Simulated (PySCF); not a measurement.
# C7H11P: runs on many settings

Aim: see how C7H11P (`C#CCP(C)C1CC1`) answers to the choice of functional, basis, grid and SCF options, and what happens with inputs that are wrong on purpose.

Programs: PySCF 2.14.0, with density-fitted response routines of our own. Each step states its level of theory. These are calculated values for one molecule, in the gas phase or a continuum, unless marked as measured. Atoms count from 0, in the outputs and in this text.

## 1. Starting geometry

19 atoms, charge 0, multiplicity 1; geometry from: GFN2-xTB.

Bonds of the start (Å): C0–C1 1.20, C1–C2 1.44, C2–P3 1.88, P3–C4 1.85, P3–C5 1.84, C5–C6 1.50, C6–C7 1.49, C7–C5 1.50, C0–H8 1.05, C2–H9 1.09, C2–H10 1.10, C4–H11 1.09, C4–H12 1.09, C4–H13 1.09, C5–H14 1.09, C6–H15 1.08, C6–H16 1.08, C7–H17 1.08, C7–H18 1.08.

## 2. TDDFT and polarisability: HF/def2-SVPD

The job: settings as JSON, then the geometry in Å.

```
{"job": {"kind": "uv", "xc": "HF", "basis": "def2-SVPD", "nstates": 12, "ntriplets": 0, "tda": false, "scf": {"guess": "huckel"}}, "charge": 0, "multiplicity": 1}
C      3.863114     0.494989    -0.107573
C      2.734104     0.362064    -0.483842
C      1.361964     0.199105    -0.893637
P      0.205334     0.483349     0.555779
C      0.613752    -1.047854     1.510672
C     -1.316123    -0.125262    -0.278642
C     -2.195963     0.887478    -0.953749
C     -2.644437     0.244633     0.315567
H      4.858161     0.615678     0.201057
H      1.116740     0.936748    -1.664392
H      1.202796    -0.806862    -1.297553
H      0.528934    -1.940159     0.890655
H      1.631972    -0.961697     1.886331
H     -0.066678    -1.128147     2.356650
H     -1.236386    -1.105604    -0.742081
H     -1.893631     1.923973    -0.913455
H     -2.682652     0.611691    -1.877622
H     -3.443598    -0.480657     0.275489
H     -2.647207     0.845785     1.212885
```

Method: TDDFT HF/def2-SVPD, vertical, gas phase, core orbitals frozen in the response.

Started as:

```console
$ OMP_NUM_THREADS=1 python probes_run.py task.json out
```

This one command runs all jobs of the session in turn.

The log of the run:

```text
final grid: 149480 points
cycle   1  E = -611.2359333458  dE = -3.209e+00  |g| = 1.526e+00  |ddm| = 9.176e+00
cycle   2  E = -611.6497438644  dE = -4.138e-01  |g| = 8.124e-01  |ddm| = 5.214e+00
cycle   3  E = -611.8214778193  dE = -1.717e-01  |g| = 1.450e-01  |ddm| = 1.572e+00
cycle   4  E = -611.8267820607  dE = -5.304e-03  |g| = 5.582e-02  |ddm| = 5.220e-01
cycle   5  E = -611.8276852299  dE = -9.032e-04  |g| = 8.749e-03  |ddm| = 1.553e-01
cycle   6  E = -611.8277162507  dE = -3.102e-05  |g| = 2.930e-03  |ddm| = 3.863e-02
cycle   7  E = -611.8277205704  dE = -4.320e-06  |g| = 7.181e-04  |ddm| = 1.880e-02
cycle   8  E = -611.8277209544  dE = -3.840e-07  |g| = 2.803e-04  |ddm| = 5.567e-03
cycle   9  E = -611.8277210229  dE = -6.850e-08  |g| = 1.016e-04  |ddm| = 2.262e-03
cycle  10  E = -611.8277210372  dE = -1.427e-08  |g| = 5.413e-05  |ddm| = 4.182e-04
cycle  11  E = -611.8277210418  dE = -4.644e-09  |g| = 2.529e-05  |ddm| = 2.195e-04
cycle  12  E = -611.8277210428  dE = -1.035e-09  |g| = 7.003e-06  |ddm| = 1.426e-04
cycle  13  E = -611.8277210429  dE = -5.957e-11  |g| = 2.707e-06  |ddm| = 3.598e-05
converged SCF energy = -611.8277210429

Static polarisability (au): isotropic 101.013, principal 80.386 92.387 130.266

Singlet excitations
state   eV       nm        f      main configurations
  1   6.2321    198.9   0.00003   H-1->L+8 0.21, H-2->L+7 0.20
  2   6.7129    184.7   0.01181   H-1->L+7 0.21, H-2->L+8 0.17
  3   6.7302    184.2   0.00116   H-2->L+7 0.29, H-1->L+8 0.11
  4   7.2978    169.9   0.19623   H->L+1 0.21, H->L+6 0.20, H->L+2 0.10
  5   7.4578    166.2   0.15152   H->L+1 0.23, H->L+7 0.20, H->L+6 0.11
  6   7.9754    155.5   0.04479   H->L 0.37, H-1->L 0.27, H-1->L+2 0.10
  7   8.2025    151.2   0.03707   H-1->L 0.25, H->L 0.17, H-2->L 0.12
  8   8.2922    149.5   0.01036   H-2->L 0.45, H-2->L+2 0.12
  9   8.4893    146.0   0.30808   H->L+3 0.56, H->L 0.09
 10   8.8549    140.0   0.01605   H->L+1 0.36, H->L+7 0.28
 11   9.0355    137.2   0.03178   H-1->L+1 0.19, H-1->L+5 0.17, H-1->L+3 0.15
 12   9.1938    134.9   0.03451   H-4->L+2 0.20, H-3->L+2 0.13, H->L+2 0.11
```

It took 21 s on 1 thread of AMD EPYC 9R45, shared host; peak memory 0.96 GiB.

Frontier orbitals and where they lie:

| orbital | eV | atoms |
| --- | --- | --- |
| HOMO−3 | -11.34 | C6 30 %, C5 21 %, C7 14 % |
| HOMO−2 | -10.59 | C0 41 %, C1 41 %, C2 7 % |
| HOMO−1 | -10.22 | C0 31 %, C1 30 %, P3 11 % |
| HOMO | -9.34 | P3 58 %, C2 11 %, C4 9 % |
| LUMO | 2.75 | C0 24 %, C1 9 %, C2 9 % |
| LUMO+1 | 2.91 | C4 14 %, C6 9 %, H13 9 % |
| LUMO+2 | 2.98 | C7 18 %, C6 14 %, C0 14 % |

With each of the 12 states as a Gaussian band of 0.4 eV half-width at 1/e, the curve within the window shown has maxima at 168 nm (ε 14,000), 147 nm (ε 15,000) L/(mol cm). Beyond the last state computed it falls off for lack of states. The curve at chosen wavelengths:

(nm, ε (L/mol/cm)): (131, 1216), (135, 3231), (138, 5297), (142, 10185), (145, 13867), (149, 13703), (152, 10461), (156, 7071), (159, 7193), (163, 10388), (167, 13484), (170, 13480), (174, 10313), (177, 7078), (181, 3609), (184, 2040), (188, 969), (192, 489), (195, 294), (199, 140), (202, 75), (206, 30), (209, 14), (213, 5), (216, 2), (220, 1)

Leading natural transition orbitals of singlet state 9: the hole lies on P3 65 %; the particle on H14 26 %; H10 15 %; P3 13 %.

Leading natural transition orbitals of singlet state 1: the hole lies on C0, C1 about 43 % each; the particle on C0, C1 about 34 % each; H8 18 %.

Further results of this job:

| property | computed |
| --- | --- |
| dipole moment (D) | 1.67 |
| polarisability (Å³) | 14.97 |
| HOMO–LUMO gap (eV) | 12.09 |
| −ε(HOMO) (eV) | 9.34 |

Orbitals, density, ELF and potential are computed afterwards from the orbital file.

Frontier orbitals at HF/def2-SVPD, with the share of their density that lies nearest to each atom:

| orbital | energy (eV) | lies on |
| --- | --- | --- |
| HOMO | -9.34 | P3 63 %; C2 7 % |
| LUMO | 2.75 | H8 19 %; H9, H10 about 12 % each; H11, H12 about 9 % each |

ELF in a plane through or near 8 of the atoms.

Ten even steps from '0' (0.00) to '9' (1.00):
```
0000000000000000000000000000
0000000000000000000000000000
0000000000000000000000000000
0000000000000000000000000000
0000000000089600000100000000
0000013430299900014740000000
0000025663399900248971000000
0000356875768402644840000000
0003884544926626872620000000
0002786785679577366631000000
0000345775135277283797100000
0000013420037745686999400000
0000000003863730144899200000
0000000019982560000242000000
0000000029975993000000000000
0000000005525996000000000000
0000000000002771000000000000
0000000000000000000000000000
0000000000000000000000000000
0000000000000000000000000000
```
The map spans 14.8 Å across and 10.4 Å up, centred on the molecule. Atoms in the plane (x, y in Å): C1 (-2.7, 0.8), C2 (-1.3, 1.0), C4 (-0.8, -1.8), C5 (1.3, 0.1), C6 (2.3, 1.1), H9 (-1.0, 2.0), H12 (-1.8, -2.0), H17 (3.4, -0.8).

On the surface of density 0.002 e/bohr³ the electrostatic potential runs from -1.24 V near P3 to 1.25 V near H8.

## 3. J couplings: OPBE/def2-SVP

Same as in step 2 but for these lines:

```diff
@@ -1,2 +1,2 @@
-{"job": {"kind": "uv", "xc": "HF", "basis": "def2-SVPD", "nstates": 12, "ntriplets": 0, "tda": false, "scf": {"guess": "huckel"}}, "charge": 0, "multiplicity": 1}
+{"job": {"kind": "j", "xc": "OPBE", "basis": "def2-SVP", "scf": {"max_cycle": 69}}, "charge": 0, "multiplicity": 1}
 C      3.863114     0.494989    -0.107573
```

With the program's defaults for keys left out, this is: OPBE/def2-SVP indirect spin-spin coupling, non-relativistic, gas phase.

The log of the run:

```text
final grid: 149480 points
cycle   1  E = -614.0833512385  dE =  6.858e-01  |g| = 5.733e-01  |ddm| = 4.692e+00
cycle   2  E = -614.0220239210  dE =  6.133e-02  |g| = 7.462e-01  |ddm| = 1.602e+00
cycle   3  E = -614.1778271107  dE = -1.558e-01  |g| = 8.873e-02  |ddm| = 9.170e-01
cycle   4  E = -614.1793308602  dE = -1.504e-03  |g| = 5.269e-02  |ddm| = 1.909e-01
cycle   5  E = -614.1798843743  dE = -5.535e-04  |g| = 2.862e-02  |ddm| = 7.087e-02
cycle   6  E = -614.1800897703  dE = -2.054e-04  |g| = 6.459e-03  |ddm| = 3.032e-02
cycle   7  E = -614.1801008121  dE = -1.104e-05  |g| = 1.963e-03  |ddm| = 9.506e-03
cycle   8  E = -614.1801018521  dE = -1.040e-06  |g| = 3.564e-04  |ddm| = 3.018e-03
cycle   9  E = -614.1801018817  dE = -2.959e-08  |g| = 1.374e-04  |ddm| = 6.070e-04
cycle  10  E = -614.1801018859  dE = -4.191e-09  |g| = 5.250e-05  |ddm| = 1.941e-04
cycle  11  E = -614.1801018867  dE = -7.840e-10  |g| = 1.318e-05  |ddm| = 9.843e-05
converged SCF energy = -614.1801018867

Indirect spin-spin couplings (Hz)
  i      j    bonds     total        FC       PSO       DSO        SD
  0 C    1 C    1    403.711   399.527     4.071     0.114         -
  0 C    2 C    2     18.529    18.842    -0.184    -0.129         -
  0 C    3 P    3     10.464    10.103    -0.316    -0.058     0.736
  0 C    5 C    4      0.953     0.952     0.055    -0.055         -
  0 C    7 C    5      0.473     0.486     0.037    -0.050         -
  0 C    8 H    1    314.176   314.723    -1.115     0.569         -
  0 C    9 H    3      7.201     7.131     0.485    -0.415         -
  0 C   10 H    3      7.062     6.994     0.472    -0.404         -
  1 C    2 C    1    142.408   143.842    -1.689     0.255         -
  1 C    3 P    2     -1.518    -0.983    -0.102     0.069    -0.502
  1 C    4 C    3      0.247     0.228    -0.018     0.036         -
  1 C    5 C    3     10.637    10.674    -0.001    -0.036         -
  1 C    7 C    4      1.013     1.030     0.034    -0.052         -
  1 C    8 H    2     40.887    37.822     4.249    -1.184         -
  1 C    9 H    2    -17.688   -17.615    -0.046    -0.027         -
  1 C   10 H    2    -15.910   -15.835    -0.056    -0.019         -
  1 C   11 H    4     -0.162    -0.228     0.009     0.057         -
  1 C   13 H    4     -0.419    -0.342     0.160    -0.237         -
  1 C   14 H    4     -0.463    -0.432     0.078    -0.109         -
  1 C   15 H    5      0.155     0.183     0.037    -0.065         -
  1 C   17 H    5      0.217     0.289     0.134    -0.205         -
  1 C   18 H    5     -0.181    -0.100     0.090    -0.170         -
  2 C    3 P    1    -28.434   -32.547    -1.134     0.251     4.996
  2 C    4 C    2     -2.716    -2.644    -0.099     0.027         -
  2 C    5 C    2     -0.586    -0.539    -0.114     0.067         -
  2 C    6 C    3     -0.125    -0.118    -0.016     0.009         -
  2 C    7 C    3      8.182     8.276    -0.036    -0.058         -
  2 C    8 H    3      5.290     5.387     0.364    -0.461         -
  2 C    9 H    1    158.724   156.984     0.738     1.002         -
  2 C   10 H    1    154.057   152.321     0.701     1.035         -
  2 C   11 H    3      3.611     3.518    -0.087     0.180         -
  2 C   12 H    3      0.252     0.209    -0.023     0.066         -
  2 C   13 H    3      9.503     9.709     0.179    -0.384         -
  2 C   14 H    3      3.083     2.957    -0.088     0.214         -
  2 C   15 H    4     -0.273    -0.295    -0.034     0.057         -
  2 C   17 H    4      0.747     0.846     0.147    -0.246         -
  2 C   18 H    4     -0.652    -0.503     0.102    -0.251         -
  3 P    4 C    1    -27.053   -28.841    -3.080     0.207     4.661
  3 P    5 C    1    -31.668   -31.962    -4.031     0.288     4.038
  3 P    6 C    2     10.556    11.146    -0.674     0.009     0.076
  3 P    7 C    2     12.027    12.593    -0.658     0.007     0.084
  3 P    8 H    4     -4.019    -3.783     0.125    -0.320    -0.042
  3 P    9 H    2      1.055     0.691     0.231    -0.018     0.151
  3 P   10 H    2     -2.267    -1.665    -0.255    -0.069    -0.277
  3 P   11 H    2     -3.954    -2.784    -0.770    -0.159    -0.240
  3 P   12 H    2      0.808     0.661    -0.060    -0.090     0.296
  3 P   13 H    2      5.747     5.774    -0.165    -0.110     0.248
  3 P   14 H    2     -5.373    -4.181    -0.817    -0.162    -0.213
  3 P   15 H    3      6.434     6.730    -0.368     0.237    -0.165
  3 P   16 H    3      2.930     3.304     0.080    -0.496     0.042
  3 P   17 H    3      2.874     3.219     0.094    -0.498     0.058
  3 P   18 H    3      6.071     6.305    -0.306     0.228    -0.157
  4 C    5 C    2     -2.138    -2.058    -0.124     0.044         -
  4 C    6 C    3      6.968     7.078    -0.041    -0.069         -
  4 C    7 C    3     -0.398    -0.383    -0.005    -0.010         -
  4 C    9 H    3      6.881     7.094     0.197    -0.410         -
  4 C   10 H    3      3.448     3.334    -0.051     0.165         -
  4 C   11 H    1    151.236   149.552     0.880     0.804         -
  4 C   12 H    1    155.271   153.627     0.872     0.772         -
  4 C   13 H    1    154.928   153.232     0.937     0.759         -
  4 C   14 H    3      3.028     2.940    -0.066     0.154         -
  4 C   15 H    4     -0.621    -0.447     0.116    -0.289         -
  4 C   16 H    4      0.502     0.622     0.156    -0.276         -
  4 C   18 H    4     -0.271    -0.258     0.004    -0.017         -
  5 C    6 C    1     29.737    30.153    -0.649     0.234         -
  5 C    7 C    1     30.502    30.923    -0.654     0.234         -
  5 C    8 H    5     -0.159    -0.054     0.098    -0.202         -
  5 C    9 H    3     -0.048    -0.110    -0.112     0.173         -
  5 C   10 H    3      4.297     4.162    -0.192     0.327         -
  5 C   11 H    3      5.531     5.420    -0.172     0.283         -
  5 C   12 H    3     11.070    11.284     0.123    -0.337         -
  5 C   13 H    3     -0.172    -0.180    -0.087     0.095         -
  5 C   14 H    1    194.463   192.903     0.339     1.221         -
  5 C   15 H    2     -4.808    -4.949     0.316    -0.175         -
  5 C   16 H    2     -4.330    -4.457     0.348    -0.222         -
  5 C   17 H    2     -4.197    -4.324     0.348    -0.222         -
  5 C   18 H    2     -4.930    -5.065     0.315    -0.180         -
  6 C    7 C    1     36.339    36.961    -0.816     0.194         -
  6 C   11 H    4     -0.400    -0.294     0.104    -0.210         -
  6 C   12 H    4      1.315     1.475     0.177    -0.337         -
  6 C   13 H    4     -0.377    -0.261     0.112    -0.228         -
  6 C   14 H    2     -4.131    -4.213     0.303    -0.222         -
  6 C   15 H    1    189.749   188.387     0.445     0.917         -
  6 C   16 H    1    194.611   193.247     0.491     0.873         -
  6 C   17 H    2     -4.505    -4.498     0.331    -0.338         -
  6 C   18 H    2     -5.007    -5.037     0.329    -0.298         -
  7 C    8 H    6     -0.189    -0.115     0.099    -0.174         -
  7 C    9 H    4     -0.375    -0.281     0.104    -0.198         -
  7 C   10 H    4     -0.453    -0.357     0.101    -0.198         -
  7 C   12 H    4     -0.234    -0.110     0.153    -0.276         -
  7 C   14 H    2     -4.249    -4.329     0.300    -0.220         -
  7 C   15 H    2     -5.020    -5.052     0.327    -0.295         -
  7 C   16 H    2     -4.483    -4.475     0.332    -0.339         -
  7 C   17 H    1    194.540   193.184     0.487     0.869         -
  7 C   18 H    1    190.585   189.238     0.437     0.910         -
  8 H    9 H    4     -3.699    -3.191     0.990    -1.499         -
  8 H   10 H    4     -3.631    -3.126     0.976    -1.481         -
  8 H   11 H    6     -0.316    -0.047     0.404    -0.674         -
  8 H   13 H    6     -0.319    -0.010     0.504    -0.814         -
  8 H   14 H    6     -0.312    -0.004     0.436    -0.744         -
  8 H   15 H    7     -0.258    -0.027     0.272    -0.503         -
  8 H   16 H    7     -0.245     0.004     0.394    -0.643         -
  8 H   17 H    7     -0.310    -0.051     0.408    -0.668         -
  8 H   18 H    7     -0.275    -0.019     0.300    -0.556         -
  9 H   10 H    2    -14.918   -14.950     1.843    -1.811         -
  9 H   11 H    4     -0.837    -0.404     0.764    -1.196         -
  9 H   12 H    4     -0.895    -0.286     0.891    -1.500         -
  9 H   13 H    4      0.568     1.385     1.010    -1.827         -
  9 H   15 H    5      0.472     0.052    -0.713     1.133         -
  9 H   16 H    5      0.154     0.042    -0.122     0.234         -
  9 H   17 H    5     -0.288     0.035     0.654    -0.976         -
  9 H   18 H    5     -0.345     0.015     0.446    -0.806         -
 10 H   11 H    4      0.509    -0.313    -1.205     2.026         -
 10 H   12 H    4     -0.172    -0.196     0.128    -0.104         -
 10 H   13 H    4     -0.922    -0.479     0.751    -1.194         -
 10 H   14 H    4      0.690    -0.215    -1.322     2.227         -
 10 H   17 H    5     -0.289    -0.088     0.434    -0.635         -
 10 H   18 H    5     -0.487    -0.029     0.625    -1.082         -
 11 H   12 H    2    -12.500   -12.329     2.054    -2.224         -
 11 H   13 H    2    -12.360   -12.180     2.097    -2.277         -
 11 H   14 H    4      0.615    -0.213    -1.247     2.075         -
 11 H   15 H    5     -0.515    -0.029     0.629    -1.115         -
 11 H   16 H    5     -0.310    -0.082     0.445    -0.673         -
 11 H   18 H    5     -0.185     0.083     0.388    -0.656         -
 12 H   13 H    2    -13.838   -13.667     2.137    -2.308         -
 12 H   14 H    4     -0.796    -0.373     0.684    -1.106         -
 12 H   15 H    5     -0.612    -0.041     0.565    -1.136         -
 12 H   17 H    5     -0.370     0.032     0.680    -1.082         -
 12 H   18 H    5     -0.168     0.215     0.440    -0.823         -
 13 H   14 H    4     -0.165    -0.133     0.157    -0.189         -
 13 H   15 H    5     -0.406     0.017     0.475    -0.898         -
 13 H   16 H    5     -0.348     0.023     0.673    -1.044         -
 13 H   18 H    5      0.329     0.052    -0.532     0.809         -
 14 H   15 H    3      2.877     3.604     1.800    -2.526         -
 14 H   16 H    3      5.974     5.830     0.206    -0.062         -
 14 H   17 H    3      6.139     5.991     0.198    -0.051         -
 14 H   18 H    3      2.785     3.514     1.797    -2.526         -
 15 H   16 H    2     -8.652    -8.100     2.252    -2.804         -
 15 H   17 H    3      2.690     3.496     1.903    -2.709         -
 15 H   18 H    3      6.216     6.095     0.266    -0.145         -
 16 H   17 H    3      5.828     5.858     0.393    -0.422         -
 16 H   18 H    3      2.611     3.418     1.904    -2.711         -
 17 H   18 H    2     -8.712    -8.150     2.262    -2.824         -
```

It took 24 s on 1 thread of AMD EPYC 9R45, shared host; peak memory 0.61 GiB.

The cap on cycles was not reached: the SCF converged in 11 cycles.

This basis has no tight s functions, so the Fermi-contact terms are rough.

Couplings of 1 Hz or more over one to four bonds, nine at most for each number, with means over like pairs (isotopes 13C, 1H, 31P):

| pair | bonds | J (Hz) | Fermi contact (Hz) | dihedral (°) |
| --- | --- | --- | --- | --- |
| C0–C1 | 1 | 403.7 | 399.5 | – |
| C0–H8 | 1 | 314.2 | 314.7 | – |
| C6–H16 | 1 | 194.6 | 193.2 | – |
| C5–H14 | 1 | 194.5 | 192.9 | – |
| C6–H15 | 1 | 190.2 | 188.8 | – |
| C2–H9 | 1 | 156.4 | 154.7 | – |
| C4–H11 | 1 | 153.8 | 152.1 | – |
| C1–C2 | 1 | 142.4 | 143.8 | – |
| C6–C7 | 1 | 36.3 | 37.0 | – |
| C1–H8 | 2 | 40.9 | 37.8 | – |
| C0–C2 | 2 | 18.5 | 18.8 | – |
| C1–H9 | 2 | -16.8 | -16.7 | – |
| H9–H10 | 2 | -14.9 | -14.9 | – |
| H11–H12 | 2 | -12.9 | -12.7 | – |
| P3–C6 | 2 | 11.3 | 11.9 | – |
| H15–H16 | 2 | -8.7 | -8.1 | – |
| P3–H14 | 2 | -5.4 | -4.2 | – |
| C6–H18 | 2 | -5.0 | -5.0 | – |
| C1–C5 | 3 | 10.6 | 10.7 | -170 |
| C0–P3 | 3 | 10.5 | 10.1 | – |
| C0–H9 | 3 | 7.1 | 7.1 | – |
| P3–H15 | 3 | 6.3 | 6.5 | 0 |
| H15–H18 | 3 | 6.2 | 6.1 | 0 |
| H14–H16 | 3 | 6.1 | 5.9 | -2 |
| H16–H17 | 3 | 5.8 | 5.9 | 0 |
| C5–H11 | 3 | 5.5 | 5.5 | – |
| C2–H8 | 3 | 5.3 | 5.4 | – |
| P3–H8 | 4 | -4.0 | -3.8 | – |
| H8–H9 | 4 | -3.7 | -3.2 | – |

Means hide unlike values in this fixed geometry: C5–H11 from -0.2 to 11.1 Hz. They hold only if the pairs exchange fast.

The spin-dipole term was solved for some atoms only; pairs without it lack that part.

(Continued in part 2 of 2.)
